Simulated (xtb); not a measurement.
# CH3BrFInO (SMILES C[O][In]([F])[Br]) at GFN0-xTB

Aim: the vertical singlet–triplet gap of CH3BrFInO at GFN0-xTB, from 2 runs. 

The calculation is run with xtb 6.7.1.

19 further runs of the same task are left out: 19 set aside as unsound or not needed.

## 1. Starting point

CH3BrFInO has 8 atoms, charge 0, and is taken as a singlet. SMILES: `C[O][In]([F])[Br]`. Geometry: a GFN2-xTB relaxation, a rough one for these elements and not checked as a minimum. This is one conformer, not always the lowest.

Bond lengths: C1–O2 1.402 Å, O2–In3 2.007 Å, In3–F4 1.992 Å, In3–Br5 2.475 Å, C1–H6 1.095 Å, C1–H7 1.097 Å, C1–H8 1.095 Å. Angles: C1–O2–In3 120.4°, O2–In3–F4 109.5°, O2–In3–Br5 126.2°, F4–In3–Br5 124.2°, O2–C1–H6 106.0°, O2–C1–H7 112.9°, O2–C1–H8 111.2°, H6–C1–H7 108.0°, H6–C1–H8 109.5°, H7–C1–H8 109.1°.

## 2. Energy and forces at GFN0-xTB

File detailed.inp:

```
$chrg 0
$spin 0
$end
```

File coord:

```
$coord angs
    -0.3114400    -0.5635700     1.2309600  C
    -0.0974000     0.6752100     0.6096900  O
     0.3145700     0.7703700    -1.3520400  In
     0.6716600    -1.0627200    -2.0453700  F
     0.5042100     2.8324100    -2.7080100  Br
    -0.0364700    -0.4252600     2.2817900  H
     0.3176400    -1.3626200     0.8187200  H
    -1.3627900    -0.8638200     1.1642600  H
$end
```

Launch:

```bash
$ xtb -I detailed.inp --grad --gfn 0 --json -- coord | tee out.txt
```

The log of the run:

```text
* xtb version 6.7.1
[...]
          :  # basis functions                  38          :
[...]
          :  # electrons                        30          :
[...]
 Zeroth order Hamiltonian       ...        0 min,  0.000 sec ( 11.353%)
[...]
         ::                     SUMMARY                     ::
         :::::::::::::::::::::::::::::::::::::::::::::::::::::
         :: total energy             -15.878550128354 Eh    ::
         :: gradient norm              0.016850869156 Eh/a0 ::
         :: HOMO-LUMO gap              2.830408874361 eV    ::
         ::.................................................::
         :: H0 energy                -15.833188522525 Eh    ::
         :: repulsion energy           0.069036537246 Eh    ::
         :: electrostat energy        -0.100296599300 Eh    ::
         :: -> Gsolv                   0.000000000000 Eh    ::
         ::    -> Gsasa                0.000000000000 Eh    ::
         ::    -> Gshift               0.000000000000 Eh    ::
         :: dispersion energy         -0.001748031551 Eh    ::
         :: short-range corr.         -0.012353512224 Eh    ::
         :: add. restraining           0.000000000000 Eh    ::
         :: total charge               0.000000000000 e     ::
         :::::::::::::::::::::::::::::::::::::::::::::::::::::
[...]
        15        2.0000           -0.4178491             -11.3703 (HOMO)
        16                         -0.3138335              -8.5398 (LUMO)
[...]
     #   Z          covCN         q      C6AA      α(0)
     1   6 C        3.751    -0.041    23.913     7.057
     2   8 O        1.598    -0.343    19.666     5.997
     3  49 In       2.373     0.502   290.542    33.269
     4   9 F        0.685    -0.224    11.547     3.916
     5  35 Br       0.812    -0.236   186.903    22.056
     6   1 H        0.924     0.122     1.597     1.976
     7   1 H        0.924     0.109     1.701     2.040
     8   1 H        0.924     0.111     1.687     2.031
[...]
     #   Z sym  total        # sym  WBO       # sym  WBO       # sym  WBO
 ---------------------------------------------------------------------------
     1   6 C    3.948 --     2 O    1.004     8 H    0.976     6 H    0.975
                             7 H    0.965
     2   8 O    1.912 --     1 C    1.004     3 In   0.686     5 Br   0.125
     3  49 In   2.451 --     5 Br   1.057     2 O    0.686     4 F    0.661
     4   9 F    0.761 --     3 In   0.661
     5  35 Br   1.243 --     3 In   1.057     2 O    0.125
     6   1 H    1.002 --     1 C    0.975
     7   1 H    0.989 --     1 C    0.965
     8   1 H    0.998 --     1 C    0.976
 ---------------------------------------------------------------------------
[...]
          | TOTAL ENERGY              -15.878550128354 Eh   |
          | GRADIENT NORM               0.016850869156 Eh/α |
          | HOMO-LUMO GAP               2.830408874361 eV   |
           -------------------------------------------------
[...]
```

Standard error:

```text
normal termination of xtb
```

Run time: 0.044 s. Hardware: 1 thread of Intel Xeon Platinum 8488C (Sapphire Rapids), shared host.

## 3. The triplet at the same level

File geom.xyz:

```xyz
8

C     -0.31144000    -0.56357000     1.23096000
O     -0.09740000     0.67521000     0.60969000
In     0.31457000     0.77037000    -1.35204000
F      0.67166000    -1.06272000    -2.04537000
Br     0.50421000     2.83241000    -2.70801000
H     -0.03647000    -0.42526000     2.28179000
H      0.31764000    -1.36262000     0.81872000
H     -1.36279000    -0.86382000     1.16426000
```

Launch:

```bash
$ xtb geom.xyz -u 2 --grad --gfn 0 | tee geom.out
```

The log of the run, cut to the lines that bear on the results:

```text
* xtb version 6.7.1
[...]
          :  # basis functions                  38          :
[...]
          :  # electrons                        30          :
[...]
 Zeroth order Hamiltonian       ...        0 min,  0.000 sec ( 12.506%)
[...]
         ::                     SUMMARY                     ::
         :::::::::::::::::::::::::::::::::::::::::::::::::::::
         :: total energy             -15.774879524182 Eh    ::
         :: gradient norm              0.082718746769 Eh/a0 ::
         :: HOMO-LUMO gap              4.430620874585 eV    ::
         ::.................................................::
         :: H0 energy                -15.729517918353 Eh    ::
         :: repulsion energy           0.069036537246 Eh    ::
         :: electrostat energy        -0.100296599300 Eh    ::
         :: -> Gsolv                   0.000000000000 Eh    ::
         ::    -> Gsasa                0.000000000000 Eh    ::
         ::    -> Gshift               0.000000000000 Eh    ::
         :: dispersion energy         -0.001748031551 Eh    ::
         :: short-range corr.         -0.012353512224 Eh    ::
         :: add. restraining           0.000000000000 Eh    ::
         :: total charge               0.000000000000 e     ::
         :::::::::::::::::::::::::::::::::::::::::::::::::::::
[...]
        16        1.0000           -0.3138335              -8.5398 (HOMO)
        17                         -0.1510112              -4.1092 (LUMO)
[...]
     #   Z sym  total        # sym  WBO       # sym  WBO       # sym  WBO
 ---------------------------------------------------------------------------
     1   6 C    3.932 --     2 O    1.087     7 H    0.948     6 H    0.947
                             8 H    0.919
     2   8 O    1.719 --     1 C    1.087     3 In   0.459
     3  49 In   1.995 --     5 Br   0.897     4 F    0.594     2 O    0.459
     4   9 F    0.650 --     3 In   0.594
     5  35 Br   1.003 --     3 In   0.897
     6   1 H    0.984 --     1 C    0.947
     7   1 H    0.973 --     1 C    0.948
     8   1 H    0.971 --     1 C    0.919
 ---------------------------------------------------------------------------
[...]
          | TOTAL ENERGY              -15.774879524182 Eh   |
          | GRADIENT NORM               0.082718746769 Eh/α |
          | HOMO-LUMO GAP               4.430620874585 eV   |
           -------------------------------------------------
[...]
```

Standard error:

```text
normal termination of xtb
```

Wall time 0.04 s (1 thread of Intel Xeon Platinum 8488C (Sapphire Rapids), shared host).

## 4. What came out

At GFN0-xTB:

| quantity | value |
| --- | --- |
| singlet: total energy | -15.87855 Eh |
| singlet: dipole moment | 1.82 D |
| singlet: HOMO energy | -11.37 eV |
| singlet: LUMO energy | -8.54 eV |
| singlet: HOMO–LUMO gap | 2.83 eV |
| singlet: dispersion energy | -4.59 kJ/mol |
| singlet: largest force on an atom | 0.572 eV/Å |
| singlet: mean polarisability (D4 model) | 78.3 bohr³ |
| triplet: total energy | -15.77488 Eh |
| triplet: dipole moment | 9.52 D |
| triplet: HOMO energy (partly filled) | -8.54 eV |
| triplet: LUMO energy | -4.11 eV |
| triplet: dispersion energy | -4.59 kJ/mol |
| triplet: largest force on an atom | 2.568 eV/Å |
| triplet: mean polarisability (D4 model) | 78.3 bohr³ |
| vertical energy of the triplet above the singlet | 2.821 eV |

The method runs without spin polarisation, so open shells lack the exchange term that lowers high spin: such gaps come out too high and can have the wrong sign. The largest force (singlet) is 0.57 eV/Å: the shape isn't a stationary point for this species at this level. At this shape the triplet lies 2.82 eV (272 kJ/mol) above the singlet.
